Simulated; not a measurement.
# Mg2ZnS3: a closer look at a trial structure, part 2 of 4

Aim: for this structure of Mg2ZnS3, compute bands, density of states and charges, tighten the relaxation, compute its phonons and get its elastic tensor.

DFT PBE, scalar-relativistic, plane waves, PAW. The steps go on from the part before.

## 3. Relaxing to 0.001 eV/Å, on the response runs' mesh and smearing

File input.yaml:

```yaml
crystal:
  lattice:
    - [6.8949669819, 0.0, 0.0]
    - [-3.4474834909, 5.9712165646, 0.0]
    - [0.0, 0.0, 6.4491121396]
  atoms:
    - { symbol: Mg, position: [0.3368003894, 0.3368003894, 0.0027822027] }
    - { symbol: Mg, position: [0.0, 0.6631996106, 0.0027822027] }
    - { symbol: Mg, position: [0.6631996106, 0.0, 0.0027822027] }
    - { symbol: Mg, position: [0.0, 0.0, 0.5042089881] }
    - { symbol: Zn, position: [0.6666666667, 0.3333333333, 0.5046589557] }
    - { symbol: Zn, position: [0.3333333333, 0.6666666667, 0.5046589557] }
    - { symbol: S, position: [0.3442357702, 0.3442357702, 0.3866365918] }
    - { symbol: S, position: [0.0, 0.6557642298, 0.3866365918] }
    - { symbol: S, position: [0.6557642298, 0.0, 0.3866365918] }
    - { symbol: S, position: [0.6666666667, 0.3333333333, 0.8710519733] }
    - { symbol: S, position: [0.3333333333, 0.6666666667, 0.8710519733] }
    - { symbol: S, position: [0.0, 0.0, 0.8861127104] }
basis:
  ecutwfc: 420
kpoints:
  mp_grid: { grid: [6, 6, 4] }
hamiltonian:
  xc: pbe
scf:
  occupations: { method: fixed }
output:
  forces: true
  stress: true
  eigenvalues: true
relax:
  adjacent_minimum: "off"
  f_tol: 0.001
  max_steps: 60
  cell: { stress_tol: 0.01 }
```

The run is started by

```bash
$ dft run input.yaml --threads 1 --pin off --max-ram 2560MiB --backend cpu --events-out ev --progress --plain --runs-dir out
```

Log:

```text
Warning: RAYON_NUM_THREADS=1 ignored (pool sized by the plan → 1); use --threads N
Engine: dft, aarch64-unknown-linux-gnu
Pseudopotentials: kind: paw
Pseudopotential: Mg, paw, valence charge 10, recommended cutoff 420 eV (normal), Mg.paw
Pseudopotential: Zn, paw, valence charge 12, recommended cutoff 420 eV (normal), Zn.paw
Pseudopotential: S, paw, valence charge 6, recommended cutoff 420 eV (normal), S.paw
Functional definition: PBE
  parameter kappa = 0.804
  parameter beta = 0.06672455060314922
  exchange = pbe_x(kappa = kappa, mu = beta*pi^2/3)
  correlation = pbe_c(beta = beta)
Crystal: 12 atoms, lattice volume = 265.519 Å³
Basis set: ecut = 420 eV, 5229 PW (Γ), exchange–correlation on 96×96×90 points (8 copies of the dense FFT grid, shifted against one another)
Bands: 62, of which v1, the nominal top of the filled ones, is band 50 counted from 1 (49 counted from 0)
Symmetry: 6 space group operations
Space group: P31m (ITA 157), of the structure as read, at distance tolerance 6.4e-5 Å
k-points: 24 of 144 (time reversal used)
Non-local potential: Mg, projectors of the file, l = 0: 3, l = 1: 2, l = 2: 1
Non-local potential: Zn, projectors of the file, l = 0: 2, l = 1: 2, l = 2: 3, l = 3: 1
Non-local potential: S, projectors of the file, l = 0: 2, l = 1: 2, l = 2: 2
PAW form: soft (Blöchl's): semilocal exchange-correlation on the pseudo side does not see the compensation charge
PAW one-centre angular grid: Mg, 110 points (default); XC on 64 Gauss nodes
PAW one-centre angular grid: Zn, 590 points (default); XC on 64 Gauss nodes
PAW one-centre angular grid: S, 110 points (default); XC on 64 Gauss nodes
Initial density: superposition of atomic densities (neutral atoms: chi_scale 0, normalization atom), corrected by the library's trained network
Initial wavefunctions: pseudopotential atomic-orbital guess
Functional: x = pbe(κ = 0.804, μ = 0.2195149727645171), c = pbe(β = 0.06672455060314922)
SCF iter   1: F=—  HF=-19760.292089 eV  |F-HF|=—  |Δ(HF+E_count)|=         —  Δρ=6.26e-4  dr2=1.82e-3  ethr=1.77e-3  ⟨swp⟩=4.9  Hψ=5348  notcnv=0  defer=223
preconditioner: auto → Resta (q_TF=auto, 2.319 Å⁻¹)  ε∞=4.4  [insulator: Δε(μ)=2.812 eV  Ē_g=10.192 eV  n_scr=58 (ndim 8)  ℏωp=18.8 eV  f_vac=0.042  ε∞_Penn≈4.4]
SCF iter   2: F=—  HF=-19760.289729 eV  |F-HF|=—  |Δ(HF+E_count)|=   2.36e-3  Δρ=3.26e-4  dr2=5.05e-4  ethr=1.82e-6  ⟨swp⟩=2.4  Hψ=2903  notcnv=0  defer=240
SCF iter   3: F=—  HF=-19760.289760 eV  |F-HF|=—  |Δ(HF+E_count)|=   3.13e-5  Δρ=1.44e-4  dr2=9.98e-5  ethr=5.05e-7  ⟨swp⟩=2.0  Hψ=2503  notcnv=0  defer=240
SCF iter   4: F=—  HF=-19760.289660 eV  |F-HF|=—  |Δ(HF+E_count)|=   1.00e-4  Δρ=7.57e-5  dr2=2.46e-5  ethr=9.98e-8  ⟨swp⟩=2.0  Hψ=2030  notcnv=0  defer=234
SCF iter   5: F=—  HF=-19760.289666 eV  |F-HF|=—  |Δ(HF+E_count)|=   5.13e-6  Δρ=6.13e-5  dr2=8.59e-6  ethr=2.46e-8  ⟨swp⟩=2.0  Hψ=2025  notcnv=0  defer=240
SCF iter   6: F=—  HF=-19760.289665 eV  |F-HF|=—  |Δ(HF+E_count)|=   7.76e-7  Δρ=1.31e-5  dr2=5.49e-7  ethr=8.59e-9  ⟨swp⟩=2.0  Hψ=2048  notcnv=0  defer=240
SCF iter   7: F=-19760.289665 eV  HF=-19760.289665 eV  |F-HF|=4.23e-8  |Δ(HF+E_count)|=   6.44e-7  Δρ=2.86e-6  dr2=3.45e-8  ethr=1.00e-10  ⟨swp⟩=13.4  Hψ=9678  notcnv=0
SCF 1 converged in 7 iterations: F = -19760.289665 eV  dr2 = 3.45e-8
relax step   1: F+E_penalty+E_count = -19760.28966543 eV  Δ(F+E_penalty+E_count) = +0.000e0 eV  max|allowed force component| = 5.234e-3 eV/Å  Δτ_max = 0.0000 Å  P = +0.010 GPa  Ω = 265.519 Å³  (7 SCF iters, dr2 threshold 1.00e-7 eV, accepted)
Crystal: 12 atoms, lattice volume = 265.548 Å³
Initial density: handed on by an earlier stage of this run
Initial wavefunctions: those handed on with the density
iter 1 solved again at ethr=1.51e-9 eV; its pass at ethr=3.10e-3 eV (dr2=1.51e-6 eV) is discarded
SCF iter   1: F=—  HF=-19760.289749 eV  |F-HF|=—  |Δ(HF+E_count)|=         —  Δρ=3.32e-5  dr2=1.69e-6  ethr=1.51e-9  ⟨swp⟩=3.1  Hψ=5714  notcnv=0  defer=135
preconditioner: auto → Resta (q_TF=auto, 2.318 Å⁻¹)  ε∞=4.4  [insulator: Δε(μ)=2.813 eV  Ē_g=10.175 eV  n_scr=58 (ndim 8)  ℏωp=18.8 eV  f_vac=0.042  ε∞_Penn≈4.4]
SCF iter   2: F=—  HF=-19760.289673 eV  |F-HF|=—  |Δ(HF+E_count)|=   7.60e-5  Δρ=1.84e-5  dr2=5.82e-7  ethr=1.51e-9  ⟨swp⟩=2.0  Hψ=2528  notcnv=0  defer=135
SCF iter   3: F=—  HF=-19760.289673 eV  |F-HF|=—  |Δ(HF+E_count)|=   2.00e-7  Δρ=3.94e-6  dr2=4.27e-8  ethr=5.82e-10  ⟨swp⟩=2.0  Hψ=2466  notcnv=0  defer=135
SCF iter   4: F=—  HF=-19760.289673 eV  |F-HF|=—  |Δ(HF+E_count)|=   1.18e-8  Δρ=2.50e-6  dr2=1.51e-8  ethr=4.27e-11  ⟨swp⟩=2.0  Hψ=2025  notcnv=0  defer=135
SCF iter   5: F=—  HF=-19760.289673 eV  |F-HF|=—  |Δ(HF+E_count)|=   1.34e-9  Δρ=1.02e-6  dr2=2.99e-9  ethr=1.51e-11  ⟨swp⟩=2.0  Hψ=2025  notcnv=0  defer=135
SCF iter   6: F=-19760.289673 eV  HF=-19760.289673 eV  |F-HF|=4.11e-10  |Δ(HF+E_count)|=   1.66e-9  Δρ=3.61e-7  dr2=4.81e-10  ethr=1.71e-12  ⟨swp⟩=8.5  Hψ=7248  notcnv=0
SCF 2 converged in 6 iterations: F = -19760.289673 eV  dr2 = 4.81e-10
relax step   2: F+E_penalty+E_count = -19760.28967311 eV  Δ(F+E_penalty+E_count) = -7.678e-6 eV  max|allowed force component| = 3.055e-3 eV/Å  Δτ_max = 0.0006 Å  P = +0.003 GPa  Ω = 265.548 Å³  energy of the carried Pulay correction = -4.018e-6 eV  (6 SCF iters, dr2 threshold 1.71e-9 eV, accepted)
Crystal: 12 atoms, lattice volume = 265.562 Å³
iter 1 solved again at ethr=8.51e-10 eV; its pass at ethr=3.10e-3 eV (dr2=8.51e-7 eV) is discarded
SCF iter   1: F=—  HF=-19760.289751 eV  |F-HF|=—  |Δ(HF+E_count)|=         —  Δρ=2.26e-5  dr2=8.68e-7  ethr=8.51e-10  ⟨swp⟩=2.3  Hψ=5408  notcnv=0  defer=104
preconditioner: auto → Resta (q_TF=auto, 2.318 Å⁻¹)  ε∞=4.4  [insulator: Δε(μ)=2.812 eV  Ē_g=10.175 eV  n_scr=58 (ndim 8)  ℏωp=18.8 eV  f_vac=0.042  ε∞_Penn≈4.4]
SCF iter   2: F=—  HF=-19760.289674 eV  |F-HF|=—  |Δ(HF+E_count)|=   7.76e-5  Δρ=1.23e-5  dr2=2.68e-7  ethr=8.51e-10  ⟨swp⟩=2.0  Hψ=2531  notcnv=0  defer=104
SCF iter   3: F=—  HF=-19760.289674 eV  |F-HF|=—  |Δ(HF+E_count)|=   6.67e-8  Δρ=3.09e-6  dr2=2.47e-8  ethr=2.68e-10  ⟨swp⟩=2.0  Hψ=2430  notcnv=0  defer=104
SCF iter   4: F=—  HF=-19760.289674 eV  |F-HF|=—  |Δ(HF+E_count)|=   4.26e-9  Δρ=1.79e-6  dr2=7.87e-9  ethr=2.47e-11  ⟨swp⟩=2.0  Hψ=2025  notcnv=0  defer=104
SCF iter   5: F=—  HF=-19760.289674 eV  |F-HF|=—  |Δ(HF+E_count)|=  3.49e-10  Δρ=8.20e-7  dr2=1.94e-9  ethr=7.87e-12  ⟨swp⟩=2.0  Hψ=2025  notcnv=0  defer=104
SCF iter   6: F=-19760.289674 eV  HF=-19760.289674 eV  |F-HF|=1.78e-10  |Δ(HF+E_count)|=   1.11e-9  Δρ=2.78e-7  dr2=3.03e-10  ethr=1.00e-12  ⟨swp⟩=7.9  Hψ=7069  notcnv=0
SCF 3 converged in 6 iterations: F = -19760.289674 eV  dr2 = 3.03e-10
relax step   3: F+E_penalty+E_count = -19760.28967374 eV  Δ(F+E_penalty+E_count) = -6.325e-7 eV  max|allowed force component| = 4.436e-4 eV/Å  Δτ_max = 0.0004 Å  P = -0.000 GPa  Ω = 265.562 Å³  energy of the carried Pulay correction = -5.832e-6 eV  (6 SCF iters, dr2 threshold 5.83e-10 eV, accepted)
Initial wavefunctions: pseudopotential atomic-orbital guess (no wavefunctions were taken with the density)
iter 1 solved again at ethr=4.37e-8 eV; its pass at ethr=3.10e-3 eV (dr2=4.37e-5 eV) is discarded
SCF iter   1: F=—  HF=-19760.289837 eV  |F-HF|=—  |Δ(HF+E_count)|=         —  Δρ=3.30e-6  dr2=2.06e-8  ethr=4.37e-8  ⟨swp⟩=3.4  Hψ=9158  notcnv=0  defer=239
preconditioner: auto → Resta (q_TF=auto, 2.318 Å⁻¹)  ε∞=4.4  [insulator: Δε(μ)=2.811 eV  Ē_g=10.193 eV  n_scr=58 (ndim 8)  ℏωp=18.8 eV  f_vac=0.042  ε∞_Penn≈4.4]
SCF iter   2: F=—  HF=-19760.289685 eV  |F-HF|=—  |Δ(HF+E_count)|=   1.52e-4  Δρ=1.53e-6  dr2=4.79e-9  ethr=2.06e-11  ⟨swp⟩=3.0  Hψ=3642  notcnv=0  defer=224
SCF iter   3: F=—  HF=-19760.289685 eV  |F-HF|=—  |Δ(HF+E_count)|=  8.04e-10  Δρ=1.03e-6  dr2=2.02e-9  ethr=4.79e-12  ⟨swp⟩=1.0  Hψ=1354  notcnv=0  defer=224
SCF iter   4: F=—  HF=-19760.289685 eV  |F-HF|=—  |Δ(HF+E_count)|=   1.11e-9  Δρ=2.43e-7  dr2=1.19e-10  ethr=2.02e-12  ⟨swp⟩=2.0  Hψ=1805  notcnv=0  defer=224
SCF iter   5: F=—  HF=-19760.289685 eV  |F-HF|=—  |Δ(HF+E_count)|=  9.46e-11  Δρ=4.14e-8  dr2=7.29e-12  ethr=1.00e-12  ⟨swp⟩=1.0  Hψ=1353  notcnv=0  defer=224
SCF iter   6: F=—  HF=-19760.289685 eV  |F-HF|=—  |Δ(HF+E_count)|=  7.28e-12  Δρ=5.52e-8  dr2=6.40e-12  ethr=1.00e-12  ⟨swp⟩=15.3  Hψ=9888  notcnv=0
SCF iter   7: F=-19760.289685 eV  HF=-19760.289685 eV  |F-HF|=0.00e0  |Δ(HF+E_count)|=    0.00e0  Δρ=3.19e-8  dr2=1.68e-12  ethr=1.00e-12  ⟨swp⟩=4.0  Hψ=6140  notcnv=0
SCF 4 converged in 7 iterations: F = -19760.289685 eV  dr2 = 1.68e-12
relax step   4: F+E_penalty+E_count = -19760.28968453 eV  Δ(F+E_penalty+E_count) = -1.079e-5 eV  max|allowed force component| = 4.433e-4 eV/Å  Δτ_max = 0.0000 Å  P = -0.000 GPa  Ω = 265.562 Å³  stress off target by 1.76e-3 GPa  SCF on the basis re-selected at this cell (its energy is not comparable with the rows above)  (7 SCF iters)
basis re-selected at this cell: Δ(F+E_penalty+E_count) = -1.079e-5 eV, ΔP = -0.000 GPa vs the last step (what re-selecting the basis moved, of the pressure what is left beyond the Pulay correction that the steps carried, after the strain that the cell walked since its last selection, with what the two solves' SCF thresholds leave and, on support functions, any second-order correction that the steps lacked; it is no measure of the basis error at this ecutwfc). This SCF's stress stands 1.76e-3 GPa from its target on what of the cell is left free (relax.cell.stress_tol is 1.00e-2 GPa) and its largest allowed force component is 4.43e-4 eV/Å (relax.f_tol is 1.00e-3 eV/Å): within both
SCF converged after 7 iterations
Free energy (F): -19760.289685 eV
Harris-Foulkes:  -19760.289685 eV  (|F-HF|=0.00e0)
Internal energy: -19760.289685 eV  (E = F + TS)
E sigma→0 (E₀):  -19760.289685 eV
Fermi energy:    3.805035 eV
--- Per-component energies (eV) ---
  E_band       = -1495.582400
  E_kinetic    = 1210.447889
  E_local      = -11796.802487  (includes V_loc(G=0)·N_el)
  E_nonlocal   = 1781.181068
  E_hartree    = 4515.217653
  E_xc         = -975.612986
  E_vxc        = -781.407622  (∫ρ·V_xc dr)
  E_paw        = -8429.783285  (= ΣΔE_a)
  E_vpaw       = -939.435766  (= ΣTr[D̂ρ^β])
  E_aug_tail   = -0.000726  (compensation charges beyond the density's cutoff)
  E_ewald      = -6064.936811
  E_smearing   = -0.000000  (= −TS)
  E_closure    = 0.000000  (closes the sum)
  Σ components = -19760.289685   (vs F -19760.289685, Δ=0.00e0)
--- Forces (eV/Å), atoms counted from 1 ---
  atom   1  Mg    -0.00004318    -0.00007479    -0.00013250
  atom   2  Mg    -0.00004318     0.00007479    -0.00013250
  atom   3  Mg     0.00008636    -0.00000000    -0.00013250
  atom   4  Mg    -0.00000000     0.00000000    -0.00025936
  atom   5  Zn     0.00000000     0.00000000    -0.00044257
  atom   6  Zn     0.00000000     0.00000000    -0.00044257
  atom   7  S      0.00002645     0.00004582     0.00031800
  atom   8  S      0.00002645    -0.00004582     0.00031800
  atom   9  S     -0.00005291     0.00000000     0.00031800
  atom  10  S     -0.00000000    -0.00000000     0.00030343
  atom  11  S     -0.00000000     0.00000000     0.00030343
  atom  12  S     -0.00000000     0.00000000    -0.00000953
  max |Σ_I F_I| component: 9.31e-6 eV/Å
--- Stress (GPa, compression-positive) ---
       -0.001090       0.000000      -0.000000
        0.000000      -0.001090       0.000000
       -0.000000       0.000000       0.001764
  P = ⅓ Tr σ = -0.0001 GPa (-0.001 kbar)
--- Band table (eV; the first three rows and the last of 24) ---
  k-point 0: bands = ["-70.4722", "-70.2643", "-70.2642", "-70.2642", "-37.2303", "-37.2259", "-37.2259", "-37.0209", "-37.0209", "-37.0205", "-37.0205", "-37.0197", "-37.0197", "-37.0196", "-37.0186", "-37.0186", "-8.0497", "-7.2630", "-7.1927", "-7.1927", "-7.0963", "-6.9854", "-1.7099", "-1.7099", "-1.5413", "-1.5316", "-1.5043", "-1.5043", "-1.4695", "-1.4695", "-1.3434", "-1.3434", "-0.0563", "0.0062", "1.0260", "1.0260", "1.0896", "1.3807", "1.3807", "2.1327", "2.2219", "2.2579", "2.2579", "2.3587", "2.3587", "3.1759", "3.1759", "3.7997", "3.7997", "3.8050", "6.6165", "8.0821", "8.4947", "8.4947", "9.9889", "10.3620", "10.8283", "10.8283", "11.1084", "11.1084", "11.1791", "11.1791"]
  k-point 1: bands = ["-70.4722", "-70.2643", "-70.2642", "-70.2642", "-37.2303", "-37.2259", "-37.2259", "-37.0209", "-37.0209", "-37.0205", "-37.0205", "-37.0197", "-37.0197", "-37.0196", "-37.0186", "-37.0186", "-7.9603", "-7.3826", "-7.1897", "-7.1897", "-7.0896", "-6.9802", "-1.7114", "-1.7114", "-1.6055", "-1.5498", "-1.5086", "-1.5086", "-1.4744", "-1.4744", "-1.3389", "-1.3389", "-0.2136", "0.2771", "0.9185", "1.0570", "1.0570", "1.1983", "1.1983", "2.0915", "2.0915", "2.5879", "2.6108", "2.7336", "2.7336", "3.0908", "3.2349", "3.2349", "3.7355", "3.7355", "7.2395", "8.3195", "8.9958", "8.9958", "9.2259", "9.7726", "10.1159", "10.1159", "10.7998", "10.7998", "10.9368", "11.0590"]
  k-point 2: bands = ["-70.4722", "-70.2643", "-70.2642", "-70.2642", "-37.2303", "-37.2259", "-37.2259", "-37.0209", "-37.0209", "-37.0205", "-37.0205", "-37.0198", "-37.0198", "-37.0196", "-37.0186", "-37.0186", "-7.8037", "-7.5685", "-7.1868", "-7.1868", "-7.0829", "-6.9755", "-1.7131", "-1.7131", "-1.6628", "-1.5597", "-1.5128", "-1.5128", "-1.4791", "-1.4791", "-1.3347", "-1.3347", "-0.3838", "0.4210", "0.8888", "0.8888", "1.3503", "1.4373", "1.4373", "1.7592", "1.7592", "1.9999", "3.0369", "3.0722", "3.0722", "3.0921", "3.3138", "3.3138", "3.6514", "3.6514", "7.6948", "8.5102", "8.6937", "9.2317", "9.4941", "9.4941", "9.8949", "9.8949", "10.4653", "10.4653", "10.6766", "10.9325"]
  k-point 23: bands = ["-70.4722", "-70.2642", "-70.2642", "-70.2642", "-37.2303", "-37.2259", "-37.2259", "-37.0208", "-37.0207", "-37.0207", "-37.0202", "-37.0202", "-37.0195", "-37.0193", "-37.0189", "-37.0189", "-7.5478", "-7.5478", "-7.4105", "-7.1539", "-7.1539", "-7.0558", "-1.6788", "-1.6584", "-1.6584", "-1.5968", "-1.5471", "-1.5471", "-1.4735", "-1.4735", "-1.4433", "-1.4126", "0.2116", "0.2116", "0.9464", "1.0889", "1.0889", "1.3522", "1.8599", "1.8599", "1.9507", "2.6145", "2.6572", "2.6572", "3.1774", "3.2230", "3.2230", "3.2716", "3.2716", "3.3191", "7.7230", "7.7230", "8.3006", "8.9029", "8.9029", "9.1222", "10.1163", "10.1163", "10.3586", "10.5034", "10.5034", "10.6695"]
--- Relaxed structure (3 steps of the walk, 3 accepted, 1 SCFs on fresh bases) ---
  F+E_penalty+E_count = -19760.28968453 eV   max|allowed force component| = 4.433e-4 eV/Å   (the final SCF, on the basis selected at the relaxed cell)
  cell:  # Å, volume = 265.5616 Å³
    - [6.896486618887987, -2.8873865916290203e-11, -2.3303396540574418e-20]
    - [-3.4482433094189884, 5.9725326088308845, 2.279868440691506e-20]
    - [-2.179651010913508e-20, 1.2039115117768068e-20, 6.447315125435729]
  atoms:
    - { symbol: Mg, position: [0.3367725666505986, 0.3367725666505986, 0.0026857808832653515] }
    - { symbol: Mg, position: [-5.5511145449710896e-17, 0.6632274333494015, 0.0026857808832653515] }
    - { symbol: Mg, position: [0.6632274333494014, 3.195606690670469e-21, 0.0026857808832653515] }
    - { symbol: Mg, position: [-6.002134242770327e-21, 6.454051758092373e-21, 0.5040438771027889] }
    - { symbol: Zn, position: [0.6666666666666669, 0.3333333333333333, 0.5046346564707864] }
    - { symbol: Zn, position: [0.33333333333333337, 0.6666666666666667, 0.5046346564707864] }
    - { symbol: S, position: [0.3442711891321577, 0.34427118913215765, 0.3867032112665112] }
    - { symbol: S, position: [-5.55103187944872e-17, 0.6557288108678424, 0.3867032112665112] }
    - { symbol: S, position: [0.6557288108678424, 2.144880598949924e-22, 0.3867032112665112] }
    - { symbol: S, position: [0.6666666666666669, 0.3333333333333333, 0.8711531813085698] }
    - { symbol: S, position: [0.33333333333333337, 0.6666666666666667, 0.8711531813085698] }
    - { symbol: S, position: [3.198768857523815e-21, -2.7468513420684284e-21, 0.8862134108891698] }
```

It took 2.8 min on 1 thread of Arm Neoverse V1, shared host; peak memory 0.61 GiB.

The steps of the relaxation:

| step | energy from step 1 (eV/cell) | largest force component (eV/Å) | pressure (GPa) | volume (Å³) |
| --- | --- | --- | --- | --- |
| 1 | 0.0000 | 0.0052 | 0.01 | 265.52 |
| 2 | 0.0000 | 0.0031 | 0.00 | 265.55 |
| 3 | 0.0000 | 0.0004 | 0.00 | 265.56 |
| 4 | 0.0000 | 0.0004 | 0.00 | 265.56 |

Step 1 is the start. Step 4 repeats the geometry before it on a plane-wave basis chosen anew for that cell, so its energy need not be comparable with the rows above.

|  | before | after | change |
| --- | --- | --- | --- |
| a (Å) | 6.895 | 6.896 | 0.0 % |
| b (Å) | 6.895 | 6.896 | 0.0 % |
| c (Å) | 6.449 | 6.447 | 0.0 % |
| volume (Å³/atom) | 22.13 | 22.13 | 0.0 % |
| shortest distance (Å) | 2.363 | 2.363 | 0.0 % |
| space group (0.01 Å) | P31m | P31m | same |

The run keeps the 6 symmetry operations of the start, so it could not have lowered the symmetry.

[end of part 2 of 4]
